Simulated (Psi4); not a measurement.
# HF/aug-cc-pVQZ (density fitting, sweep point 3) run of CuCl (cuprous chloride)

What is the vertical electron affinity of CuCl (cuprous chloride) at HF/aug-cc-pVQZ (density fitting, sweep point 3)? 

The results are computed with Psi4 1.11.

2 further runs of the same task are left out: 2 that didn't finish.

### 1 The molecule

The species is CuCl (2 atoms), meant as a singlet with charge 0. SMILES: `[Cl][Cu]`. The coordinates come from a PBE0-D4/def2-TZVP relaxation.

Bond lengths: Cl1–Cu2 2.076 Å.

### 2 A single-point energy at HF/aug-cc-pVQZ (density fitting, sweep point 3)

job.in

```
memory 1.6 GB

molecule molecule1 {
  0 1
  Cl     0.898300    -0.345200     0.446400
  Cu    -0.868800     0.285000    -0.442400
  symmetry c1
}

set {
  basis     aug-cc-pVQZ
  reference rhf
  puream    true
  scf_type  df
}

e_tot = energy("scf")
print_variables()
```

Started as:

```
psi4 job.in job.out -n 1
```

job.out, shortened:

```text
[...]
  Running in c1 symmetry.
[...]
  Nuclear repulsion =  125.667077291083629
[...]
  Multiplicity = 1
[...]
  Nalpha       = 23
  Nbeta        = 23
[...]
    Number of basis functions: 224
[...]
   @DF-RHF iter   1: -2096.01784997649202   -9.29694e-01   1.87127e-02 ADIIS/DIIS
[...]
   @DF-RHF iter  11: -2098.54846241808855   -1.01160e-07   4.53397e-07 DIIS
[...]
    Orbital Energies [Eh]
    ---------------------
    Doubly Occupied:
       1A   -328.839949     2A   -104.751924     3A    -40.867172
       4A    -35.667160     5A    -35.667160     6A    -35.664520
       7A    -10.478123     8A     -7.944902     9A     -7.944072
      10A     -7.944072    11A     -5.061007    12A     -3.376643
      13A     -3.373325    14A     -3.373325    15A     -0.998718
      16A     -0.550573    17A     -0.550573    18A     -0.548875
      19A     -0.540705    20A     -0.540705    21A     -0.408389
      22A     -0.389459    23A     -0.389459
[...]
  @DF-RHF Final Energy: -2098.54846241808855
   => Energetics <=
    Nuclear Repulsion Energy =            125.6670772910836291
    One-Electron Energy =               -3176.6894806080354101
    Two-Electron Energy =                 952.4739408988629066
    Total Energy =                      -2098.5484624180885476
[...]
 Multipole Moments:
 ------------------------------------------------------------------------------------
     Multipole            Electronic (a.u.)      Nuclear  (a.u.)        Total (a.u.)
 ------------------------------------------------------------------------------------
 L = 1.  Multiply by 2.5417464519 to convert [e a0] to [Debye]
 Dipole X            :         -0.0000000           -0.0000000           -0.0000000
 Dipole Y            :         -0.0000000            0.0000000           -0.0000000
 Dipole Z            :         -4.7548510            2.2323122           -2.5225388
 Magnitude           :                                                    2.5225388
[...]
```

It took 36 s on 1 thread of AMD EPYC 7R43 (Zen 3), shared host; peak memory 1.2 GiB.

### 3 The doublet anion

job.inp

```
memory 1600 mb

molecule molecule1 {
  -1 2
  Cl     0.898300    -0.345200     0.446400
  Cu    -0.868800     0.285000    -0.442400
  symmetry c1
}

set basis aug-cc-pVQZ
set reference uhf
set puream true
set scf_type df
set maxiter 100

energy_value = energy('scf')
print_variables()
```

Started as:

```
psi4 -n 1 job.inp job.out
```

job.out, shortened:

```text
[...]
  Running in c1 symmetry.
[...]
  Nuclear repulsion =  125.667077291083629
[...]
  Multiplicity = 2
[...]
  Nalpha       = 24
  Nbeta        = 23
[...]
    Number of basis functions: 224
[...]
   @DF-UHF iter   1: -2095.69265828653806   -6.04502e-01   1.91771e-02 DIIS/ADIIS
[...]
   @DF-UHF iter  13: -2098.57248172948312   -2.66588e-07   4.54031e-07 DIIS
[...]
   @S^2 Observed:                7.534540794E-01
[...]
    Orbital Energies [Eh]
    ---------------------
    Alpha Occupied:
       1A   -328.626779     2A   -104.597068     3A    -40.655073
       4A    -35.454402     5A    -35.454402     6A    -35.452405
       7A    -10.323834     8A     -7.791060     9A     -7.789730
      10A     -7.789730    11A     -4.847846    12A     -3.161277
      13A     -3.159234    14A     -3.159234    15A     -0.847453
      16A     -0.355258    17A     -0.339743    18A     -0.339743
      19A     -0.325902    20A     -0.325902    21A     -0.240454
      22A     -0.233127    23A     -0.233127    24A     -0.031345
    Alpha Virtual:
      25A      0.119727    26A      0.119727    27A      0.122646
[...]
  @DF-UHF Final Energy: -2098.57248172948312
   => Energetics <=
    Nuclear Repulsion Energy =            125.6670772910836291
    One-Electron Energy =               -3185.4448472110029797
    Two-Electron Energy =                 961.2052881904362494
    Total Energy =                      -2098.5724817294831155
  UHF NO Occupations:
  HONO-2 :   22  A 1.9995031
  HONO-1 :   23  A 1.9994173
[...]
 Multipole Moments:
 ------------------------------------------------------------------------------------
     Multipole            Electronic (a.u.)      Nuclear  (a.u.)        Total (a.u.)
 ------------------------------------------------------------------------------------
 L = 1.  Multiply by 2.5417464519 to convert [e a0] to [Debye]
 Dipole X            :         -0.0000000           -0.0000000           -0.0000000
 Dipole Y            :         -0.0000000            0.0000000           -0.0000000
 Dipole Z            :         -1.2533003            2.2323122            0.9790120
 Magnitude           :                                                    0.9790120
[...]
```

It took 38 s on 1 thread of AMD EPYC 7R43 (Zen 3), shared host; peak memory 1.2 GiB.

### 4 What came out

Level: HF/aug-cc-pVQZ (density fitting, sweep point 3).

| quantity | value |
| --- | --- |
| singlet CuCl: total energy | -2098.54846 Eh |
| singlet CuCl: dipole moment | 6.41 D |
| singlet CuCl: HOMO energy | -10.60 eV |
| singlet CuCl: LUMO energy | -0.48 eV |
| singlet CuCl: HOMO–LUMO gap | 10.12 eV |
| doublet anion: total energy | -2098.57248 Eh |
| doublet anion: HOMO energy (highest over α and β) | -0.85 eV |
| doublet anion: LUMO energy (lowest over α and β) | 3.26 eV |
| doublet anion: ⟨S²⟩ | 0.753 |
| vertical electron affinity (to the doublet anion) | 0.654 eV |

At fixed nuclei the extra electron is bound by 0.65 eV (15.1 kcal/mol).
